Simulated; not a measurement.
# BP4: one candidate of a structure search

Where does this trial cell of BP4 go when cell and atoms are let free?

Method: DFT PBE, scalar-relativistic, plane waves, PAW.

### Step 1. The system as given

Symmetry: I-43m, No. 217, cubic system. The conventional cell has a = 6.092 Å, b = 6.092 Å, c = 6.092 Å, α = 90.00°, β = 90.00°, γ = 90.00°. B (site symmetry -43m) has 4 P at 1.81 Å in its first shell of neighbours. P (site symmetry 3m) has 1 B at 1.81 Å in its first shell of neighbours.

As a file:

```cif
data_structure
_symmetry_space_group_name_H-M 'P 1'
_symmetry_Int_Tables_number 1
_cell_length_a 5.2758
_cell_length_b 5.2758
_cell_length_c 5.2758
_cell_angle_alpha 109.471
_cell_angle_beta 109.471
_cell_angle_gamma 109.471
_cell_volume 113.04
loop_
_atom_site_label
_atom_site_type_symbol
_atom_site_fract_x
_atom_site_fract_y
_atom_site_fract_z
_atom_site_occupancy
B1 B 0.00000 0.00000 0.00000 1
P1 P 0.34400 0.34400 0.34400 1
P2 P 0.65600 0.00000 0.00000 1
P3 P 0.00000 0.00000 0.65600 1
P4 P 0.00000 0.65600 0.00000 1
```

A structure generator made this guess: species swapped into a database cell of SiF4 (I-43m, No. 217), with B on the Si sites and P on the F sites. Lengths come from tabulated atomic sizes and are only a guess.

### Step 2. A first look at the guess

input.yaml reads:

```yaml
crystal:
  lattice:
    - [-3.04595816, 3.04595816, 3.04595816]
    - [3.04595816, -3.04595816, 3.04595816]
    - [3.04595816, 3.04595816, -3.04595816]
  atoms:
    - { symbol: B, position: [0.0, 0.0, 0.0] }
    - { symbol: P, position: [0.34400001, 0.34400001, 0.34400001] }
    - { symbol: P, position: [0.65599999, 0.0, 0.0] }
    - { symbol: P, position: [0.0, 0.0, 0.65599999] }
    - { symbol: P, position: [0.0, 0.65599999, 0.0] }
basis:
  ecutwfc: 420
kpoints:
  mp_grid: { grid: [4, 4, 4] }
hamiltonian:
  xc: pbe
scf:
  occupations: { method: gaussian, width: 0.1 }
  lower_state_search: "off"
output:
  forces: true
  stress: true
  eigenvalues: true
```

On the command line:

```
dft run input.yaml --threads 1 --pin off --max-ram 2560MiB --backend cpu --events-out ev --progress --plain --runs-dir out
```

The program printed, shortened:

```text
Warning: RAYON_NUM_THREADS=1 ignored (pool sized by the plan → 1); use --threads N
[...]
Pseudopotentials: kind: paw
Pseudopotential: B, paw, valence charge 3, recommended cutoff 420 eV (normal), B.paw
Pseudopotential: P, paw, valence charge 5, recommended cutoff 420 eV (normal), P.paw
Functional definition: PBE
[...]
Crystal: 5 atoms, lattice volume = 113.040 Å³
Basis set: ecut = 420 eV, 2171 PW (Γ), exchange–correlation on 72×72×72 points (8 copies of the dense FFT grid, shifted against one another)
Bands: 17, of which v1, the nominal top of the filled ones, is band 12 counted from 1 (11 counted from 0)
Symmetry: 24 space group operations
Space group: I-43m (ITA 217), of the structure as read, at distance tolerance 4.8e-5 Å
[...]
Fermi energy:    3.949738 eV
[...]
--- Forces (eV/Å), atoms counted from 1 ---
  atom   1  B      0.00000000     0.00000000     0.00000000
  atom   2  P      1.13912514     1.13912514     1.13912514
  atom   3  P      1.13912514    -1.13912514    -1.13912514
  atom   4  P     -1.13912514    -1.13912514     1.13912514
  atom   5  P     -1.13912514     1.13912514    -1.13912514
[...]
--- Stress (GPa, compression-positive) ---
       -1.104422       0.000000      -0.000000
       -0.000000      -1.104422      -0.000000
       -0.000000      -0.000000      -1.104422
  P = ⅓ Tr σ = -1.1044 GPa (-11.044 kbar)
--- Band table (eV; the first three rows and the last of 8) ---
  k-point 0: bands = ["-9.8019", "-5.3751", "-5.3751", "-5.3751", "-1.9321", "-0.5956", "-0.5956", "-0.5956", "2.9218", "2.9218", "2.9218", "3.6968", "3.6968", "5.5560", "5.5560", "5.5560", "10.4464"]
[...]
```

It took 1.5 s on 1 thread of Arm Neoverse V2, shared host; peak memory 0.28 GiB.

The probe gives pressure -1.1 GPa, largest force 1.97 eV/Å, gap on this mesh none (metal). A guess like this is first relaxed loosely on the coarse mesh.

### Step 3. Rough relaxation on the coarse mesh

input.yaml: that of step 2 with these lines changed.

```diff
@@ -24 +24,6 @@
   eigenvalues: true
+relax:
+  adjacent_minimum: "off"
+  f_tol: 0.04
+  max_steps: 70
+  cell: { stress_tol: 0.4 }
```

On the command line:

```
dft run input.yaml --threads 1 --pin off --max-ram 2560MiB --backend cpu --events-out ev --progress --plain --runs-dir out
```

The program printed:

```text
Warning: RAYON_NUM_THREADS=1 ignored (pool sized by the plan → 1); use --threads N
Engine: dft, aarch64-unknown-linux-gnu
Pseudopotentials: kind: paw
Pseudopotential: B, paw, valence charge 3, recommended cutoff 420 eV (normal), B.paw
Pseudopotential: P, paw, valence charge 5, recommended cutoff 420 eV (normal), P.paw
Functional definition: PBE
  parameter kappa = 0.804
  parameter beta = 0.06672455060314922
  exchange = pbe_x(kappa = kappa, mu = beta*pi^2/3)
  correlation = pbe_c(beta = beta)
Crystal: 5 atoms, lattice volume = 113.040 Å³
Basis set: ecut = 420 eV, 2171 PW (Γ), exchange–correlation on 72×72×72 points (8 copies of the dense FFT grid, shifted against one another)
Bands: 17, of which v1, the nominal top of the filled ones, is band 12 counted from 1 (11 counted from 0)
Symmetry: 24 space group operations
Space group: I-43m (ITA 217), of the structure as read, at distance tolerance 4.8e-5 Å
k-points: 8 of 64 (time reversal used)
Non-local potential: B, projectors of the file, l = 0: 2, l = 1: 2, l = 2: 1
Non-local potential: P, projectors of the file, l = 0: 2, l = 1: 2, l = 2: 2
PAW form: soft (Blöchl's): semilocal exchange-correlation on the pseudo side does not see the compensation charge
PAW one-centre angular grid: B, 110 points (default); XC on 64 Gauss nodes
PAW one-centre angular grid: P, 110 points (default); XC on 64 Gauss nodes
Initial density: superposition of atomic densities (neutral atoms: chi_scale 0, normalization atom), corrected by the library's trained network
Initial wavefunctions: pseudopotential atomic-orbital guess
Functional: x = pbe(κ = 0.804, μ = 0.2195149727645171), c = pbe(β = 0.06672455060314922)
SCF iter   1: F=—  HF=-3172.631531 eV  |F-HF|=—  |Δ(HF+E_count)|=         —  Δρ=2.97e-3  dr2=1.26e-2  ethr=1.77e-3  ⟨swp⟩=7.9  Hψ=936  notcnv=0
preconditioner: auto → Resta (q_TF=auto, 2.092 Å⁻¹)  ε∞=6.2  [insulator: Δε(μ)=0.226 eV  Ē_g=7.340 eV  σ=0.100 eV  W_gap=0.74  n_scr=18 (ndim 8)  ℏωp=16.7 eV  f_vac=0.000  D(μ)=3.60/eV (n_scr^D=18)  ε∞_Penn≈6.2]
SCF iter   2: F=—  HF=-3172.631779 eV  |F-HF|=—  |Δ(HF+E_count)|=   2.48e-4  Δρ=1.63e-3  dr2=2.77e-3  ethr=5.46e-5  ⟨swp⟩=2.4  Hψ=274  notcnv=0
SCF iter   3: F=—  HF=-3172.632664 eV  |F-HF|=—  |Δ(HF+E_count)|=   8.85e-4  Δρ=3.88e-4  dr2=2.07e-4  ethr=1.20e-5  ⟨swp⟩=2.6  Hψ=239  notcnv=0
SCF iter   4: F=—  HF=-3172.632749 eV  |F-HF|=—  |Δ(HF+E_count)|=   8.52e-5  Δρ=6.08e-5  dr2=5.35e-6  ethr=8.99e-7  ⟨swp⟩=2.9  Hψ=239  notcnv=0
SCF iter   5: F=—  HF=-3172.632755 eV  |F-HF|=—  |Δ(HF+E_count)|=   5.75e-6  Δρ=1.66e-5  dr2=4.75e-7  ethr=2.33e-8  ⟨swp⟩=2.4  Hψ=231  notcnv=0
SCF iter   6: F=-3172.632756 eV  HF=-3172.632756 eV  |F-HF|=1.99e-8  |Δ(HF+E_count)|=   1.05e-6  Δρ=3.38e-6  dr2=2.64e-8  ethr=4.35e-10  ⟨swp⟩=10.0  Hψ=814  notcnv=0
SCF 1 converged in 6 iterations: F = -3172.632756 eV  dr2 = 2.64e-8
relax step   1: F+E_penalty+E_count = -3172.63275607 eV  Δ(F+E_penalty+E_count) = +0.000e0 eV  max|allowed force component| = 1.139e0 eV/Å  Δτ_max = 0.0000 Å  P = -1.104 GPa  Ω = 113.040 Å³  (6 SCF iters, dr2 threshold 1.00e-7 eV, accepted)
Crystal: 5 atoms, lattice volume = 97.237 Å³
Basis set: ecut = 420 eV, 1865 PW (Γ), exchange–correlation on 72×72×72 points (8 copies of the dense FFT grid, shifted against one another)
Initial density: handed on by an earlier stage of this run
Initial wavefunctions: those handed on with the density
iter 1 solved again at ethr=4.78e-4 eV; its pass at ethr=3.10e-3 eV (dr2=1.10e-1 eV) is discarded
SCF iter   1: F=—  HF=-3173.739218 eV  |F-HF|=—  |Δ(HF+E_count)|=         —  Δρ=9.99e-3  dr2=1.09e-1  ethr=4.78e-4  ⟨swp⟩=1.2  Hψ=1104  notcnv=0
preconditioner: auto → none  [insulator: Δε(μ)=0.099 eV  Ē_g=7.692 eV  σ=0.100 eV  W_gap=0.51  n_scr=12 (ndim 8)  ℏωp=18.1 eV  f_vac=0.000  D(μ)=5.38/eV (n_scr^D=54)  ε∞_Penn≈6.5]
SCF iter   2: F=—  HF=-3173.714055 eV  |F-HF|=—  |Δ(HF+E_count)|=   2.52e-2  Δρ=4.15e-3  dr2=1.04e-2  ethr=4.76e-4  ⟨swp⟩=2.4  Hψ=244  notcnv=0
SCF iter   3: F=—  HF=-3173.713896 eV  |F-HF|=—  |Δ(HF+E_count)|=   1.59e-4  Δρ=1.42e-3  dr2=1.21e-3  ethr=4.51e-5  ⟨swp⟩=2.2  Hψ=198  notcnv=0
SCF iter   4: F=—  HF=-3173.714048 eV  |F-HF|=—  |Δ(HF+E_count)|=   1.52e-4  Δρ=1.22e-4  dr2=9.93e-6  ethr=5.28e-6  ⟨swp⟩=2.5  Hψ=218  notcnv=0
SCF iter   5: F=—  HF=-3173.714049 eV  |F-HF|=—  |Δ(HF+E_count)|=   1.41e-6  Δρ=1.03e-5  dr2=6.74e-8  ethr=4.32e-8  ⟨swp⟩=2.5  Hψ=237  notcnv=0
SCF iter   6: F=-3173.714049 eV  HF=-3173.714049 eV  |F-HF|=6.24e-10  |Δ(HF+E_count)|=   9.74e-9  Δρ=1.46e-6  dr2=1.62e-9  ethr=2.93e-10  ⟨swp⟩=5.0  Hψ=759  notcnv=0
SCF 2 converged in 6 iterations: F = -3173.714049 eV  dr2 = 1.62e-9
relax step   2: F+E_penalty+E_count = -3173.71404897 eV  Δ(F+E_penalty+E_count) = -1.081e0 eV  max|allowed force component| = 1.075e0 eV/Å  Δτ_max = 0.1253 Å  P = -2.028 GPa  Ω = 97.237 Å³  energy of the carried Pulay correction = +3.760e-3 eV  (6 SCF iters, dr2 threshold 5.00e-7 eV, accepted)
Crystal: 5 atoms, lattice volume = 83.396 Å³
Basis set: ecut = 420 eV, 1601 PW (Γ), exchange–correlation on 72×72×72 points (8 copies of the dense FFT grid, shifted against one another)
iter 1 solved again at ethr=4.70e-4 eV; its pass at ethr=3.10e-3 eV (dr2=1.08e-1 eV) is discarded
SCF iter   1: F=—  HF=-3174.961549 eV  |F-HF|=—  |Δ(HF+E_count)|=         —  Δρ=1.43e-2  dr2=1.07e-1  ethr=4.70e-4  ⟨swp⟩=1.0  Hψ=1154  notcnv=0
preconditioner: auto → none  [insulator: Δε(μ)=0.148 eV  Ē_g=8.168 eV  σ=0.100 eV  W_gap=0.58  n_scr=12 (ndim 8)  ℏωp=19.5 eV  f_vac=0.000  D(μ)=2.70/eV (n_scr^D=18)  ε∞_Penn≈6.7]
SCF iter   2: F=—  HF=-3174.938989 eV  |F-HF|=—  |Δ(HF+E_count)|=   2.26e-2  Δρ=6.13e-3  dr2=1.78e-2  ethr=4.65e-4  ⟨swp⟩=1.9  Hψ=198  notcnv=0
SCF iter   3: F=—  HF=-3174.937174 eV  |F-HF|=—  |Δ(HF+E_count)|=   1.82e-3  Δρ=6.27e-4  dr2=2.43e-4  ethr=7.72e-5  ⟨swp⟩=3.0  Hψ=233  notcnv=0
SCF iter   4: F=—  HF=-3174.937225 eV  |F-HF|=—  |Δ(HF+E_count)|=   5.07e-5  Δρ=1.58e-4  dr2=2.20e-5  ethr=1.06e-6  ⟨swp⟩=2.6  Hψ=238  notcnv=0
iter 5 did not close the SCF: its close was put off for the readings that it lacked (scf_convergence_deferred on its scf_iter line)
SCF iter   5: F=-3174.937227 eV  HF=-3174.937227 eV  |F-HF|=1.24e-7  |Δ(HF+E_count)|=   2.14e-6  Δρ=2.40e-5  dr2=3.83e-7  ethr=9.56e-8  ⟨swp⟩=2.2  Hψ=213  notcnv=0
SCF iter   6: F=-3174.937227 eV  HF=-3174.937227 eV  |F-HF|=5.80e-9  |Δ(HF+E_count)|=   2.32e-7  Δρ=2.95e-6  dr2=4.52e-9  ethr=1.66e-9  ⟨swp⟩=4.9  Hψ=746  notcnv=0
SCF 3 converged in 6 iterations: F = -3174.937227 eV  dr2 = 4.52e-9
relax step   3: F+E_penalty+E_count = -3174.93722711 eV  Δ(F+E_penalty+E_count) = -1.223e0 eV  max|allowed force component| = 3.425e-1 eV/Å  Δτ_max = 0.1935 Å  P = -4.318 GPa  Ω = 83.396 Å³  energy of the carried Pulay correction = +7.553e-3 eV  (6 SCF iters, dr2 threshold 5.00e-7 eV, accepted)
[... 11 lines left out ...]
relax step   4: F+E_penalty+E_count = -3175.18946603 eV  Δ(F+E_penalty+E_count) = -2.522e-1 eV  max|allowed force component| = 2.964e-1 eV/Å  Δτ_max = 0.1203 Å  P = +6.247 GPa  Ω = 70.642 Å³  energy of the carried Pulay correction = +1.155e-2 eV  (6 SCF iters, dr2 threshold 5.00e-7 eV, accepted)
[... 11 lines left out ...]
relax step   5: F+E_penalty+E_count = -3175.01842823 eV  Δ(F+E_penalty+E_count) = +1.710e-1 eV  max|allowed force component| = 3.955e-1 eV/Å  Δτ_max = 0.1951 Å  P = -5.452 GPa  Ω = 75.599 Å³  energy of the carried Pulay correction = +9.935e-3 eV  (6 SCF iters, dr2 threshold 5.00e-7 eV, rejected (line search))
[... 10 lines left out ...]
relax step   6: F+E_penalty+E_count = -3175.27527430 eV  Δ(F+E_penalty+E_count) = -8.581e-2 eV  max|allowed force component| = 8.046e-2 eV/Å  Δτ_max = 0.0188 Å  P = +0.039 GPa  Ω = 74.164 Å³  energy of the carried Pulay correction = +1.040e-2 eV  (7 SCF iters, accepted)
[... 12 lines left out ...]
relax step   7: F+E_penalty+E_count = -3175.27750201 eV  Δ(F+E_penalty+E_count) = -2.228e-3 eV  max|allowed force component| = 5.927e-2 eV/Å  Δτ_max = 0.0371 Å  P = +0.266 GPa  Ω = 73.177 Å³  energy of the carried Pulay correction = +1.072e-2 eV  (6 SCF iters, dr2 threshold 4.05e-7 eV, accepted)
[... 11 lines left out ...]
relax step   8: F+E_penalty+E_count = -3175.28061810 eV  Δ(F+E_penalty+E_count) = -3.116e-3 eV  max|allowed force component| = 5.268e-3 eV/Å  Δτ_max = 0.0168 Å  P = +0.070 GPa  Ω = 73.683 Å³  energy of the carried Pulay correction = +1.055e-2 eV  (6 SCF iters, dr2 threshold 2.20e-7 eV, accepted)
Basis set: ecut = 420 eV, 1433 PW (Γ), exchange–correlation on 64×64×64 points (8 copies of the dense FFT grid, shifted against one another)
Initial wavefunctions: pseudopotential atomic-orbital guess (no wavefunctions were taken with the density)
iter 1 solved again at ethr=1.84e-7 eV; its pass at ethr=3.10e-3 eV (dr2=4.24e-5 eV) is discarded
SCF iter   1: F=—  HF=-3175.277824 eV  |F-HF|=—  |Δ(HF+E_count)|=         —  Δρ=1.77e-4  dr2=2.14e-6  ethr=1.84e-7  ⟨swp⟩=3.1  Hψ=1278  notcnv=0
preconditioner: auto → none  [insulator: Δε(μ)=0.190 eV  Ē_g=8.762 eV  σ=0.100 eV  W_gap=0.78  n_scr=12 (ndim 8)  ℏωp=20.7 eV  f_vac=0.000  D(μ)=1.72/eV (n_scr^D=12)  ε∞_Penn≈6.6]
SCF iter   2: F=—  HF=-3175.277833 eV  |F-HF|=—  |Δ(HF+E_count)|=   8.60e-6  Δρ=9.03e-5  dr2=5.51e-7  ethr=9.32e-9  ⟨swp⟩=2.6  Hψ=224  notcnv=0
SCF iter   3: F=—  HF=-3175.277838 eV  |F-HF|=—  |Δ(HF+E_count)|=   5.15e-6  Δρ=5.84e-6  dr2=6.36e-9  ethr=2.39e-9  ⟨swp⟩=2.0  Hψ=223  notcnv=0
iter 4 did not close the SCF: its close was put off for the readings that it lacked (scf_convergence_deferred on its scf_iter line)
SCF iter   4: F=-3175.277838 eV  HF=-3175.277838 eV  |F-HF|=3.27e-11  |Δ(HF+E_count)|=   1.97e-8  Δρ=4.42e-7  dr2=6.14e-11  ethr=2.77e-11  ⟨swp⟩=2.0  Hψ=217  notcnv=0
iter 5 did not close the SCF: its close was put off for the readings that it lacked (scf_convergence_deferred on its scf_iter line)
SCF iter   5: F=-3175.277838 eV  HF=-3175.277838 eV  |F-HF|=3.64e-12  |Δ(HF+E_count)|=  5.09e-11  Δρ=9.59e-8  dr2=1.97e-12  ethr=1.00e-12  ⟨swp⟩=1.9  Hψ=202  notcnv=0
SCF iter   6: F=-3175.277838 eV  HF=-3175.277838 eV  |F-HF|=9.09e-13  |Δ(HF+E_count)|=  4.09e-12  Δρ=9.81e-9  dr2=2.68e-14  ethr=1.00e-12  ⟨swp⟩=2.8  Hψ=500  notcnv=0
SCF 9 converged in 6 iterations: F = -3175.277838 eV  dr2 = 2.68e-14
relax step   9: F+E_penalty+E_count = -3175.27783789 eV  Δ(F+E_penalty+E_count) = +2.780e-3 eV  max|allowed force component| = 5.457e-3 eV/Å  Δτ_max = 0.0000 Å  P = +0.027 GPa  Ω = 73.683 Å³  stress off target by 2.67e-2 GPa  SCF on the basis re-selected at this cell (its energy is not comparable with the rows above)  (6 SCF iters)
basis re-selected at this cell: Δ(F+E_penalty+E_count) = +2.780e-3 eV, ΔP = -0.043 GPa vs the last step (what re-selecting the basis moved, of the pressure what is left beyond the Pulay correction that the steps carried, after the strain that the cell walked since its last selection, with what the two solves' SCF thresholds leave and, on support functions, any second-order correction that the steps lacked; it is no measure of the basis error at this ecutwfc). The dense FFT grid was sized anew with the basis: this SCF ran on 32×32×32 points, the steps before it on 36×36×36, so part of this shift can come from that change (see relax.cell in the input reference). This SCF's stress stands 2.67e-2 GPa from its target on what of the cell is left free (relax.cell.stress_tol is 4.00e-1 GPa) and its largest allowed force component is 5.46e-3 eV/Å (relax.f_tol is 4.00e-2 eV/Å): within both
SCF converged after 6 iterations
Free energy (F): -3175.277838 eV
Harris-Foulkes:  -3175.277838 eV  (|F-HF|=9.09e-13)
Internal energy: -3175.269249 eV  (E = F + TS)
E sigma→0 (E₀):  -3175.273544 eV
Entropy (-TS):   -0.008588 eV (-1.718 meV/atom)
Fermi energy:    8.940312 eV
--- Per-component energies (eV) ---
  E_band       = 65.226749
  E_kinetic    = 325.458041
  E_local      = -189.884758  (includes V_loc(G=0)·N_el)
  E_nonlocal   = 146.691313
  E_hartree    = 47.274263
  E_xc         = -276.202130
  E_vxc        = -279.118677  (∫ρ·V_xc dr)
  E_paw        = -2355.477286  (= ΣΔE_a)
  E_vpaw       = -32.467708  (= ΣTr[D̂ρ^β])
  E_aug_tail   = 0.000012  (compensation charges beyond the density's cutoff)
  E_ewald      = -873.128705
  E_smearing   = -0.008588  (= −TS)
  E_closure    = 0.000000  (closes the sum)
  Σ components = -3175.277838   (vs F -3175.277838, Δ=0.00e0)
--- Forces (eV/Å), atoms counted from 1 ---
  atom   1  B      0.00000000     0.00000000    -0.00000000
  atom   2  P      0.00545653     0.00545653     0.00545653
  atom   3  P      0.00545653    -0.00545653    -0.00545653
  atom   4  P     -0.00545653    -0.00545653     0.00545653
  atom   5  P     -0.00545653     0.00545653    -0.00545653
  max |Σ_I F_I| component: 1.79e-16 eV/Å
--- Stress (GPa, compression-positive) ---
        0.026740       0.000000       0.000000
        0.000000       0.026740      -0.000000
       -0.000000      -0.000000       0.026740
  P = ⅓ Tr σ = 0.0267 GPa (0.267 kbar)
--- Band table (eV; the first three rows and the last of 8) ---
  k-point 0: bands = ["-6.4574", "0.6476", "0.6476", "0.6476", "2.5789", "2.5789", "2.5789", "4.0341", "5.1320", "5.1320", "5.1320", "10.3229", "10.3229", "11.7626", "11.7626", "11.7626", "14.8185"]
  k-point 1: bands = ["-5.9048", "-1.4765", "-0.4363", "0.2802", "2.3668", "2.4172", "4.5428", "5.2635", "5.5210", "6.4284", "6.8073", "9.1705", "9.7369", "11.8179", "11.8383", "12.2740", "14.3581"]
  k-point 2: bands = ["-4.7027", "-3.5891", "-0.9845", "-0.0364", "2.1475", "2.2749", "6.0842", "6.3322", "7.0566", "7.3810", "7.9753", "8.8127", "9.5334", "10.1371", "11.2454", "11.5976", "14.2621"]
  k-point 7: bands = ["-2.7793", "-2.7793", "-2.7793", "-2.5788", "2.2833", "2.2833", "5.3749", "6.8690", "6.8690", "6.8690", "8.7949", "8.7949", "8.7949", "14.3037", "14.3689", "14.3689", "14.3689"]
--- Relaxed structure (8 steps of the walk, 7 accepted, 1 SCFs on fresh bases) ---
  F+E_penalty+E_count = -3175.27783789 eV   max|allowed force component| = 5.457e-3 eV/Å   (the final SCF, on the basis selected at the relaxed cell)
  cell:  # Å, volume = 73.6835 Å³
    - [-2.6410097229208755, 2.6410097229208755, 2.641009722920876]
    - [2.6410097229208755, -2.6410097229208755, 2.641009722920876]
    - [2.6410097229208755, 2.6410097229208755, -2.641009722920876]
  atoms:
    - { symbol: B, position: [-7.97323120934639e-19, 1.0251297269159645e-18, 1.139033029906627e-18] }
    - { symbol: P, position: [0.43466328492350464, 0.43466328492350464, 0.43466328492350464] }
    - { symbol: P, position: [0.5653367150764953, 0.0, 0.0] }
    - { symbol: P, position: [0.0, 0.0, 0.5653367150764953] }
    - { symbol: P, position: [0.0, 0.5653367150764953, 0.0] }
```

Wall time 16 s (1 thread of Arm Neoverse V2, shared host); peak memory 0.33 GiB.

Relaxation path:

```csv
step,energy from step 1 (eV/cell),largest force component (eV/Å),pressure (GPa),volume (Å³)
1,0.0000,1.1391,-1.10,113.04
2,-1.0813,1.0749,-2.03,97.24
3,-2.3045,0.3425,-4.32,83.40
4,-2.5567,0.2964,6.25,70.64
5,-2.3857,0.3955,-5.45,75.60
6,-2.6425,0.0805,0.04,74.16
7,-2.6447,0.0593,0.27,73.18
8,-2.6479,0.0053,0.07,73.68
9,-2.6451,0.0055,0.03,73.68
```

Step 1 is the start. Step 9 repeats the geometry before it on a plane-wave basis chosen anew for that cell, so its energy need not be comparable with the rows above. Step 5 was tried and not accepted.

Lengths and angles in the start's conventional setting:

|  | before | after | change |
| --- | --- | --- | --- |
| a (Å) | 6.092 | 5.282 | -13.3 % |
| b (Å) | 6.092 | 5.282 | -13.3 % |
| c (Å) | 6.092 | 5.282 | -13.3 % |
| volume (Å³/atom) | 22.61 | 14.74 | -34.8 % |
| shortest distance (Å) | 1.815 | 1.988 | +9.6 % |
| space group (0.01 Å) | I-43m | I-43m | same |

Forces and stress were held to the start's 24 operations: a distortion of lower symmetry was not tested.

(Part 1 of 3 ends here.)
